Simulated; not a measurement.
# SbW2: one candidate of a structure search, part 2 of 2

Where does this trial cell of SbW2 go when cell and atoms are let free?

DFT PBE, scalar-relativistic, plane waves, PAW. The steps go on from the part before.

## 4. Full relaxation

The end of the coarse run is made exact in the group found at a tolerance of 0.06 Å and reduced to its primitive cell.

input.yaml reads:

```yaml
crystal:
  lattice:
    - [0.0, 3.1315923174, 3.1315923174]
    - [3.1315923174, 0.0, 3.1315923174]
    - [3.1315923174, 3.1315923174, 0.0]
  atoms:
    - { symbol: Sb, position: [0.5, 0.5, 0.5] }
    - { symbol: W, position: [0.25, 0.25, 0.25] }
    - { symbol: W, position: [0.75, 0.75, 0.75] }
basis:
  ecutwfc: 420
kpoints:
  mp_grid: { grid: [12, 12, 12] }
hamiltonian:
  xc: pbe
scf:
  occupations: { method: gaussian, width: 0.1 }
output:
  forces: true
  stress: true
  eigenvalues: true
relax:
  adjacent_minimum: "off"
  f_tol: 0.01
  max_steps: 80
  cell: { stress_tol: 0.05 }
```

Run with:

```sh
dft run input.yaml --threads 1 --pin off --max-ram 2048MiB --backend cpu --events-out ev --progress --plain --runs-dir out
```

What it wrote:

```text
Warning: RAYON_NUM_THREADS=1 ignored (pool sized by the plan → 1); use --threads N
Engine: dft, aarch64-unknown-linux-gnu
Pseudopotentials: kind: paw
Pseudopotential: Sb, paw, valence charge 15, recommended cutoff 420 eV (normal), Sb.paw
Pseudopotential: W, paw, valence charge 14, recommended cutoff 420 eV (normal), W.paw
Functional definition: PBE
  parameter kappa = 0.804
  parameter beta = 0.06672455060314922
  exchange = pbe_x(kappa = kappa, mu = beta*pi^2/3)
  correlation = pbe_c(beta = beta)
Crystal: 3 atoms, lattice volume = 61.422 Å³
Basis set: ecut = 420 eV, 1243 PW (Γ), exchange–correlation on 60×60×60 points (8 copies of the dense FFT grid, shifted against one another)
Bands: 26, of which v1, the nominal top of the filled ones, is band 22 counted from 1 (21 counted from 0)
Symmetry: 48 space group operations
Space group: Fm-3m (ITA 225), of the structure as read, at distance tolerance 3.9e-5 Å
k-points: 72 of 1728
Non-local potential: Sb, projectors of the file, l = 0: 2, l = 1: 2, l = 2: 2, l = 3: 2
Non-local potential: W, projectors of the file, l = 0: 3, l = 1: 2, l = 2: 2, l = 3: 1
PAW form: soft (Blöchl's): semilocal exchange-correlation on the pseudo side does not see the compensation charge
PAW one-centre angular grid: Sb, 590 points (default); XC on 64 Gauss nodes
PAW one-centre angular grid: W, 590 points (default); XC on 64 Gauss nodes
Initial density: superposition of atomic densities (neutral atoms: chi_scale 0, normalization atom), corrected by the library's trained network
Initial wavefunctions: pseudopotential atomic-orbital guess
Functional: x = pbe(κ = 0.804, μ = 0.2195149727645171), c = pbe(β = 0.06672455060314922)
SCF iter   1: F=—  HF=-27249.673442 eV  |F-HF|=—  |Δ(HF+E_count)|=         —  Δρ=5.05e-3  dr2=2.55e-2  ethr=1.77e-3  ⟨swp⟩=5.8  Hψ=8451  notcnv=0
preconditioner: auto → Kerker (q_TF=auto, 2.571 Å⁻¹)  [metal: Δε(μ)=0.027 eV  Ē_g=5.195 eV  σ=0.100 eV  W_gap=0.15  n_scr=14 (ndim 8)  ℏωp=19.5 eV  f_vac=0.001  D(μ)=4.95/eV (n_scr^D=58)]
SCF iter   2: F=—  HF=-27249.667950 eV  |F-HF|=—  |Δ(HF+E_count)|=   5.49e-3  Δρ=2.89e-3  dr2=7.77e-3  ethr=5.92e-5  ⟨swp⟩=1.0  Hψ=2449  notcnv=0
SCF iter   3: F=—  HF=-27249.665940 eV  |F-HF|=—  |Δ(HF+E_count)|=   2.01e-3  Δρ=5.00e-4  dr2=1.84e-4  ethr=1.81e-5  ⟨swp⟩=2.0  Hψ=2436  notcnv=0
SCF iter   4: F=—  HF=-27249.665924 eV  |F-HF|=—  |Δ(HF+E_count)|=   1.55e-5  Δρ=1.73e-4  dr2=3.60e-5  ethr=4.28e-7  ⟨swp⟩=2.9  Hψ=3556  notcnv=0
SCF iter   5: F=—  HF=-27249.665918 eV  |F-HF|=—  |Δ(HF+E_count)|=   6.33e-6  Δρ=6.75e-5  dr2=6.08e-6  ethr=8.37e-8  ⟨swp⟩=1.5  Hψ=1945  notcnv=0
SCF iter   6: F=—  HF=-27249.665918 eV  |F-HF|=—  |Δ(HF+E_count)|=   4.26e-7  Δρ=1.81e-5  dr2=3.51e-7  ethr=1.41e-8  ⟨swp⟩=2.0  Hψ=2359  notcnv=0
SCF iter   7: F=-27249.665919 eV  HF=-27249.665919 eV  |F-HF|=1.24e-10  |Δ(HF+E_count)|=   4.53e-8  Δρ=2.58e-6  dr2=3.32e-9  ethr=2.33e-10  ⟨swp⟩=6.9  Hψ=7361  notcnv=0
SCF 1 converged in 7 iterations: F = -27249.665919 eV  dr2 = 3.32e-9
relax step   1: F+E_penalty+E_count = -27249.66591854 eV  Δ(F+E_penalty+E_count) = +0.000e0 eV  max|allowed force component| = 1.234e-17 eV/Å  Δτ_max = 0.0000 Å  P = +0.232 GPa  Ω = 61.422 Å³  (7 SCF iters, dr2 threshold 1.00e-7 eV, accepted)
Crystal: 3 atoms, lattice volume = 61.701 Å³
Initial density: handed on by an earlier stage of this run
Initial wavefunctions: those handed on with the density
iter 1 solved again at ethr=6.27e-8 eV; its pass at ethr=3.10e-3 eV (dr2=2.69e-5 eV) is discarded
SCF iter   1: F=—  HF=-27249.665555 eV  |F-HF|=—  |Δ(HF+E_count)|=         —  Δρ=1.46e-4  dr2=1.69e-5  ethr=6.27e-8  ⟨swp⟩=3.0  Hψ=10463  notcnv=0
preconditioner: auto → Kerker (q_TF=auto, 2.569 Å⁻¹)  [metal: Δε(μ)=0.022 eV  Ē_g=5.208 eV  σ=0.100 eV  W_gap=0.13  n_scr=14 (ndim 8)  ℏωp=19.5 eV  f_vac=0.000  D(μ)=4.92/eV (n_scr^D=58)]
SCF iter   2: F=—  HF=-27249.665548 eV  |F-HF|=—  |Δ(HF+E_count)|=   7.20e-6  Δρ=9.67e-5  dr2=8.78e-6  ethr=3.94e-8  ⟨swp⟩=1.0  Hψ=1872  notcnv=0
SCF iter   3: F=—  HF=-27249.665546 eV  |F-HF|=—  |Δ(HF+E_count)|=   1.76e-6  Δρ=2.29e-5  dr2=7.20e-7  ethr=2.04e-8  ⟨swp⟩=1.9  Hψ=2247  notcnv=0
iter 4 did not close the SCF: its close was put off for the readings that it lacked (scf_convergence_deferred on its scf_iter line)
SCF iter   4: F=-27249.665546 eV  HF=-27249.665546 eV  |F-HF|=1.78e-8  |Δ(HF+E_count)|=   4.55e-8  Δρ=8.35e-6  dr2=4.65e-8  ethr=1.67e-9  ⟨swp⟩=2.0  Hψ=2396  notcnv=0
iter 5 did not close the SCF: its close was put off for the readings that it lacked (scf_convergence_deferred on its scf_iter line)
SCF iter   5: F=-27249.665546 eV  HF=-27249.665546 eV  |F-HF|=3.53e-9  |Δ(HF+E_count)|=   2.05e-8  Δρ=2.94e-6  dr2=5.26e-9  ethr=1.08e-10  ⟨swp⟩=2.2  Hψ=2626  notcnv=0
SCF iter   6: F=-27249.665546 eV  HF=-27249.665546 eV  |F-HF|=2.18e-10  |Δ(HF+E_count)|=   4.55e-9  Δρ=4.85e-7  dr2=1.37e-10  ethr=1.22e-11  ⟨swp⟩=2.0  Hψ=5157  notcnv=0
SCF 2 converged in 6 iterations: F = -27249.665546 eV  dr2 = 1.37e-10
relax step   2: F+E_penalty+E_count = -27249.66554607 eV  Δ(F+E_penalty+E_count) = +3.725e-4 eV  max|allowed force component| = 5.628e-17 eV/Å  Δτ_max = 0.0000 Å  P = -0.539 GPa  Ω = 61.701 Å³  energy of the carried Pulay correction = -1.032e-4 eV  (6 SCF iters, dr2 threshold 1.34e-7 eV, rejected (line search))
Crystal: 3 atoms, lattice volume = 61.506 Å³
iter 1 solved again at ethr=3.13e-8 eV; its pass at ethr=3.10e-3 eV (dr2=1.34e-5 eV) is discarded
SCF iter   1: F=—  HF=-27249.665954 eV  |F-HF|=—  |Δ(HF+E_count)|=         —  Δρ=1.01e-4  dr2=8.12e-6  ethr=3.13e-8  ⟨swp⟩=3.0  Hψ=10501  notcnv=0
preconditioner: auto → Kerker (q_TF=auto, 2.570 Å⁻¹)  [metal: Δε(μ)=0.022 eV  Ē_g=5.224 eV  σ=0.100 eV  W_gap=0.12  n_scr=14 (ndim 8)  ℏωp=19.5 eV  f_vac=0.000  D(μ)=4.90/eV (n_scr^D=58)]
SCF iter   2: F=—  HF=-27249.665949 eV  |F-HF|=—  |Δ(HF+E_count)|=   4.83e-6  Δρ=6.70e-5  dr2=4.20e-6  ethr=1.89e-8  ⟨swp⟩=1.0  Hψ=1872  notcnv=0
SCF iter   3: F=—  HF=-27249.665948 eV  |F-HF|=—  |Δ(HF+E_count)|=   1.82e-6  Δρ=1.59e-5  dr2=3.44e-7  ethr=9.76e-9  ⟨swp⟩=2.0  Hψ=2253  notcnv=0
SCF iter   4: F=—  HF=-27249.665948 eV  |F-HF|=—  |Δ(HF+E_count)|=   2.34e-8  Δρ=5.59e-6  dr2=2.05e-8  ethr=8.01e-10  ⟨swp⟩=2.0  Hψ=2398  notcnv=0
SCF iter   5: F=—  HF=-27249.665948 eV  |F-HF|=—  |Δ(HF+E_count)|=   9.68e-9  Δρ=1.96e-6  dr2=2.34e-9  ethr=4.77e-11  ⟨swp⟩=2.0  Hψ=2497  notcnv=0
SCF iter   6: F=—  HF=-27249.665948 eV  |F-HF|=—  |Δ(HF+E_count)|=   1.95e-9  Δρ=3.38e-7  dr2=6.69e-11  ethr=5.43e-12  ⟨swp⟩=2.0  Hψ=2813  notcnv=0
SCF iter   7: F=-27249.665948 eV  HF=-27249.665948 eV  |F-HF|=7.28e-12  |Δ(HF+E_count)|=  1.13e-10  Δρ=8.17e-8  dr2=3.75e-12  ethr=1.00e-12  ⟨swp⟩=6.4  Hψ=8035  notcnv=0
SCF 3 converged in 7 iterations: F = -27249.665948 eV  dr2 = 3.75e-12
relax step   3: F+E_penalty+E_count = -27249.66594761 eV  Δ(F+E_penalty+E_count) = -2.907e-5 eV  max|allowed force component| = 3.701e-17 eV/Å  Δτ_max = 0.0000 Å  P = -0.001 GPa  Ω = 61.506 Å³  energy of the carried Pulay correction = -3.101e-5 eV  (7 SCF iters, accepted)
Initial wavefunctions: pseudopotential atomic-orbital guess (no wavefunctions were taken with the density)
iter 1 solved again at ethr=7.22e-9 eV; its pass at ethr=3.10e-3 eV (dr2=3.11e-6 eV) is discarded
SCF iter   1: F=—  HF=-27249.665983 eV  |F-HF|=—  |Δ(HF+E_count)|=         —  Δρ=2.59e-6  dr2=5.96e-10  ethr=7.22e-9  ⟨swp⟩=4.1  Hψ=15022  notcnv=0
SCF iter   2: F=—  HF=-27249.665977 eV  |F-HF|=—  |Δ(HF+E_count)|=   6.28e-6  Δρ=1.40e-6  dr2=1.67e-10  ethr=1.39e-12  ⟨swp⟩=3.2  Hψ=4007  notcnv=0
iter 3 did not close the SCF: its close was put off for the readings that it lacked (scf_convergence_deferred on its scf_iter line)
SCF iter   3: F=-27249.665977 eV  HF=-27249.665977 eV  |F-HF|=7.28e-12  |Δ(HF+E_count)|=  1.20e-10  Δρ=7.31e-8  dr2=1.72e-12  ethr=1.00e-12  ⟨swp⟩=2.0  Hψ=3410  notcnv=0
iter 4 did not close the SCF: its close was put off for the readings that it lacked (scf_convergence_deferred on its scf_iter line)
SCF iter   4: F=-27249.665977 eV  HF=-27249.665977 eV  |F-HF|=1.09e-11  |Δ(HF+E_count)|=  1.09e-11  Δρ=2.81e-8  dr2=3.14e-13  ethr=1.00e-12  ⟨swp⟩=1.0  Hψ=1872  notcnv=0
iter 5 did not close the SCF: its close was put off for the readings that it lacked (scf_convergence_deferred on its scf_iter line)
SCF iter   5: F=-27249.665977 eV  HF=-27249.665977 eV  |F-HF|=7.28e-12  |Δ(HF+E_count)|=  3.64e-12  Δρ=3.96e-9  dr2=7.21e-15  ethr=1.00e-12  ⟨swp⟩=1.0  Hψ=1872  notcnv=0
iter 6 did not close the SCF: its close was put off for the readings that it lacked (scf_convergence_deferred on its scf_iter line)
SCF iter   6: F=-27249.665977 eV  HF=-27249.665977 eV  |F-HF|=7.28e-12  |Δ(HF+E_count)|=  1.09e-11  Δρ=1.59e-9  dr2=1.47e-15  ethr=1.00e-12  ⟨swp⟩=1.0  Hψ=1872  notcnv=0
SCF iter   7: F=-27249.665977 eV  HF=-27249.665977 eV  |F-HF|=3.64e-12  |Δ(HF+E_count)|=  7.28e-12  Δρ=3.50e-10  dr2=1.20e-16  ethr=1.00e-12  ⟨swp⟩=2.0  Hψ=4634  notcnv=0
SCF 4 converged in 7 iterations: F = -27249.665977 eV  dr2 = 1.20e-16
relax step   4: F+E_penalty+E_count = -27249.66597684 eV  Δ(F+E_penalty+E_count) = -2.923e-5 eV  max|allowed force component| = 2.159e-17 eV/Å  Δτ_max = 0.0000 Å  P = -0.001 GPa  Ω = 61.506 Å³  stress off target by 1.45e-3 GPa  SCF on the basis re-selected at this cell (its energy is not comparable with the rows above)  (7 SCF iters)
basis re-selected at this cell: Δ(F+E_penalty+E_count) = -2.923e-5 eV, ΔP = -0.000 GPa vs the last step (what re-selecting the basis moved, of the pressure what is left beyond the Pulay correction that the steps carried, after the strain that the cell walked since its last selection, with what the two solves' SCF thresholds leave and, on support functions, any second-order correction that the steps lacked; it is no measure of the basis error at this ecutwfc). This SCF's stress stands 1.45e-3 GPa from its target on what of the cell is left free (relax.cell.stress_tol is 5.00e-2 GPa) and its largest allowed force component is 2.16e-17 eV/Å (relax.f_tol is 1.00e-2 eV/Å): within both
SCF converged after 7 iterations
Free energy (F): -27249.665977 eV
Harris-Foulkes:  -27249.665977 eV  (|F-HF|=3.64e-12)
Internal energy: -27249.641480 eV  (E = F + TS)
E sigma→0 (E₀):  -27249.653728 eV
Entropy (-TS):   -0.024497 eV (-8.166 meV/atom)
Fermi energy:    16.452521 eV
--- Per-component energies (eV) ---
  E_band       = -402.345503
  E_kinetic    = 1108.165607
  E_local      = -3119.631867  (includes V_loc(G=0)·N_el)
  E_nonlocal   = 372.248385
  E_hartree    = 1280.991660
  E_xc         = -669.671072
  E_vxc        = -570.729941  (∫ρ·V_xc dr)
  E_paw        = -21706.461311  (= ΣΔE_a)
  E_vpaw       = -754.380884  (= ΣTr[D̂ρ^β])
  E_aug_tail   = -0.000123  (compensation charges beyond the density's cutoff)
  E_ewald      = -4515.282759
  E_smearing   = -0.024497  (= −TS)
  E_closure    = 0.000000  (closes the sum)
  Σ components = -27249.665977   (vs F -27249.665977, Δ=0.00e0)
--- Forces (eV/Å), atoms counted from 1 ---
  atom   1  Sb     0.00000000    -0.00000000    -0.00000000
  atom   2  W      0.00000000     0.00000000    -0.00000000
  atom   3  W     -0.00000000     0.00000000    -0.00000000
  max |Σ_I F_I| component: 2.78e-17 eV/Å
--- Stress (GPa, compression-positive) ---
       -0.001454       0.000000       0.000000
        0.000000      -0.001454       0.000000
        0.000000       0.000000      -0.001454
  P = ⅓ Tr σ = -0.0015 GPa (-0.015 kbar)
--- Band table (eV; the first three rows and the last of 72) ---
  k-point 0: bands = ["-57.5123", "-57.4820", "-21.8757", "-21.8757", "-21.8757", "-21.6695", "-21.6695", "-21.6695", "-12.6975", "-12.6975", "-12.6975", "-12.6596", "-12.6596", "4.2388", "11.4233", "11.4233", "11.4233", "13.4474", "13.4474", "17.2820", "18.1333", "18.1333", "18.1333", "19.9940", "19.9940", "21.0222"]
  k-point 1: bands = ["-57.5118", "-57.4825", "-21.8722", "-21.8722", "-21.8719", "-21.6741", "-21.6731", "-21.6731", "-12.6992", "-12.6979", "-12.6979", "-12.6594", "-12.6594", "4.3107", "11.3365", "11.4688", "11.4688", "13.5007", "13.5007", "17.5209", "17.8881", "18.0110", "18.0110", "19.4252", "19.4252", "20.2310"]
  k-point 2: bands = ["-57.5103", "-57.4840", "-21.8621", "-21.8621", "-21.8612", "-21.6872", "-21.6837", "-21.6837", "-12.7039", "-12.6992", "-12.6992", "-12.6589", "-12.6589", "4.5163", "11.1185", "11.5986", "11.5986", "13.6617", "13.6617", "17.2909", "17.6683", "17.6683", "18.1655", "18.5821", "18.5821", "18.9321"]
  k-point 71: bands = ["-57.4970", "-57.4970", "-21.9165", "-21.9077", "-21.7746", "-21.7746", "-21.6435", "-21.6350", "-12.7183", "-12.7183", "-12.7092", "-12.6562", "-12.6554", "5.9937", "10.7770", "10.7770", "13.0787", "13.7779", "14.5830", "14.5830", "16.1683", "16.1683", "16.7022", "17.1715", "17.4481", "19.9457"]
--- Relaxed structure (3 steps of the walk, 2 accepted, 1 SCFs on fresh bases) ---
  F+E_penalty+E_count = -27249.66597684 eV   max|allowed force component| = 2.159e-17 eV/Å   (the final SCF, on the basis selected at the relaxed cell)
  cell:  # Å, volume = 61.5058 Å³
    - [-2.5476860164477947e-35, 3.133011491383422, 3.133011491383422]
    - [3.133011491383422, -2.5476860164477963e-35, 3.133011491383422]
    - [3.133011491383422, 3.133011491383422, -1.5286116098686772e-34]
  atoms:
    - { symbol: Sb, position: [0.5, 0.5, 0.5] }
    - { symbol: W, position: [0.25, 0.25, 0.25] }
    - { symbol: W, position: [0.7500000000000001, 0.7500000000000001, 0.7500000000000001] }
```

Run time: 25 s. Hardware: 1 thread of Arm Neoverse V2, shared host; peak memory 0.4 GiB.

Relaxation path:

```
step  E - E(step 1) (eV/cell)  largest force component (eV/Å)  pressure (GPa)  volume (Å³)
   1                   0.0000                          0.0000            0.23        61.42
   2                   0.0004                          0.0000           -0.54        61.70
   3                   0.0000                          0.0000            0.00        61.51
   4                  -0.0001                          0.0000            0.00        61.51
```

Step 1 is the start. Step 4 repeats the geometry before it on a plane-wave basis chosen anew for that cell, so its energy need not be comparable with the rows above. Step 2 was tried and not accepted.

Lengths and angles in the start's conventional setting:

|  | before | after | change |
| --- | --- | --- | --- |
| a (Å) | 6.263 | 6.266 | 0.0 % |
| b (Å) | 6.263 | 6.266 | 0.0 % |
| c (Å) | 6.263 | 6.266 | 0.0 % |
| volume (Å³/atom) | 20.47 | 20.50 | +0.1 % |
| shortest distance (Å) | 2.712 | 2.713 | 0.0 % |
| space group (0.01 Å) | Fm-3m | Fm-3m | same |

The run keeps the 48 symmetry operations of the start, so it could not have lowered the symmetry.

## 5. A run with other settings

input.yaml reads:

```yaml
crystal:
  lattice:
    - [0.0, 3.1330114914, 3.1330114914]
    - [3.1330114914, 0.0, 3.1330114914]
    - [3.1330114914, 3.1330114914, 0.0]
  atoms:
    - { symbol: Sb, position: [0.5, 0.5, 0.5] }
    - { symbol: W, position: [0.25, 0.25, 0.25] }
    - { symbol: W, position: [0.75, 0.75, 0.75] }
basis:
  ecutwfc: 420
kpoints:
  mp_grid: { grid: [12, 12, 12] }
hamiltonian:
  xc: pbe
  hubbard: { sites: [{ species: W, l: d, u_eff: 40.0 }] }
scf:
  occupations: { method: gaussian, width: 0.1 }
  max_iter: 100
output:
  forces: true
  eigenvalues: true
  stress: true
```

Run with:

```sh
dft run input.yaml --threads 1 --pin off --max-ram 2048MiB --backend cpu --events-out ev --progress --plain --runs-dir out
```

What it wrote (excerpt; [...] marks lines left out):

```text
Warning: RAYON_NUM_THREADS=1 ignored (pool sized by the plan → 1); use --threads N
Sb: projections on atomic orbitals take those of the free atom [Kr] 4d10 5s2 5p3, of charge +0.00 (hamiltonian.pseudopotentials.projection_atoms); the dataset's partial waves leave at most 3.6e-6 of an orbital's norm unspanned inside its sphere
W: projections on atomic orbitals take those of the free atom [Kr 4d10 4f14] 5s2 5p6 5d4 6s2, of charge +0.00 (hamiltonian.pseudopotentials.projection_atoms); the dataset's partial waves leave at most 6.5e-5 of an orbital's norm unspanned inside its sphere
[...]
[... 4 set-up lines as earlier in the session ...]
[...]
Crystal: 3 atoms, lattice volume = 61.506 Å³
[...]
k-points: 72 of 1728
[...]
SCF iter   1: F=—  HF=-27149.524032 eV  |F-HF|=—  |Δ(HF+E_count)|=         —  Δρ=9.81e-2  dr2=9.63e0  ethr=3.10e-3  ⟨swp⟩=5.9  Hψ=8622  notcnv=0
[...]
SCF iter  14: F=-27217.774004 eV  HF=-27217.774004 eV  |F-HF|=2.21e-9  |Δ(HF+E_count)|=   2.02e-8  Δρ=3.90e-6  dr2=7.72e-9  ethr=2.33e-10  ⟨swp⟩=12.3  Hψ=12200  notcnv=0
[...]
SCF converged after 14 iterations
Free energy (F): -27217.774004 eV
[...]
E sigma→0 (E₀):  -27217.769770 eV
Entropy (-TS):   -0.008467 eV (-2.822 meV/atom)
Fermi energy:    20.588286 eV
[...]
--- Forces (eV/Å), atoms counted from 1 ---
  atom   1  Sb     0.00000000     0.00000000     0.00000000
  atom   2  W     -0.00000000    -0.00000000     0.00000000
  atom   3  W     -0.00000000     0.00000000     0.00000000
[...]
--- Stress (GPa, compression-positive) ---
      119.094288      -0.000000      -0.000000
       -0.000000     119.094288      -0.000000
       -0.000000       0.000000     119.094288
  P = ⅓ Tr σ = 119.0943 GPa (1190.943 kbar)
--- Band table (eV; the first three rows and the last of 72) ---
[... band rows left out ...]
[...]
Occupation matrices written to <dir>
```

Wall time 13 s (1 thread of Arm Neoverse V2, shared host); peak memory 0.46 GiB.

## 6. A look at that input

The program finished normally, with warnings (filled band counts differ across k points). It gives a pressure of 119 GPa, far from the sound run.

The suspect setting: hamiltonian.hubbard.sites is [{species: W, l: d, u_eff: 40.0}]. A U of this value distorts the shell's occupations and the levels near the Fermi energy.

To undo it: delete hamiltonian.hubbard.sites.

| run | ending | energy change | pressure (GPa) | gap (eV) | force (eV/Å) | cycles | time |
| --- | --- | --- | --- | --- | --- | --- | --- |
| step 4 | converged | 0 | 0.0 | 0.00 | 0.00 | - | 25 s |
| altered | converged | +10.63 eV/atom (U changed: no physical gain or loss) | 119.1 | 0.00 | 0.00 | 14 | 13 s |

Changing the Hubbard U moves the energy by +10.63 eV/atom, and the pressure goes from 0.0 to 119.1 GPa. The U term adds an energy of its own, so the shift says nothing about which run is better.

## 7. What came out

This closing draws on all 2 parts. Changes of volume or cell count from the first structure of part 1.

| quantity | value |
| --- | --- |
| symmetry at the end (tolerance 0.05 Å) | space group Fm-3m (No. 225) |
| conventional cell | a = 6.266 Å, b = 6.266 Å, c = 6.266 Å, α = 90.00°, β = 90.00°, γ = 90.00° |
| volume | 20.50 Å³/atom |
| energy over the elements | +1.49 eV/atom |
| gap on the mesh | none (metal) |

**Reading.** The space group Fm-3m (No. 225) is kept, and the volume per atom shrinks by 2.9 % from the first guess. With a positive formation energy it can't be a ground state. No finished test with a distortion of lower symmetry is shown, so the end may be a saddle point. Spin-orbit coupling is left out for Sb, W.
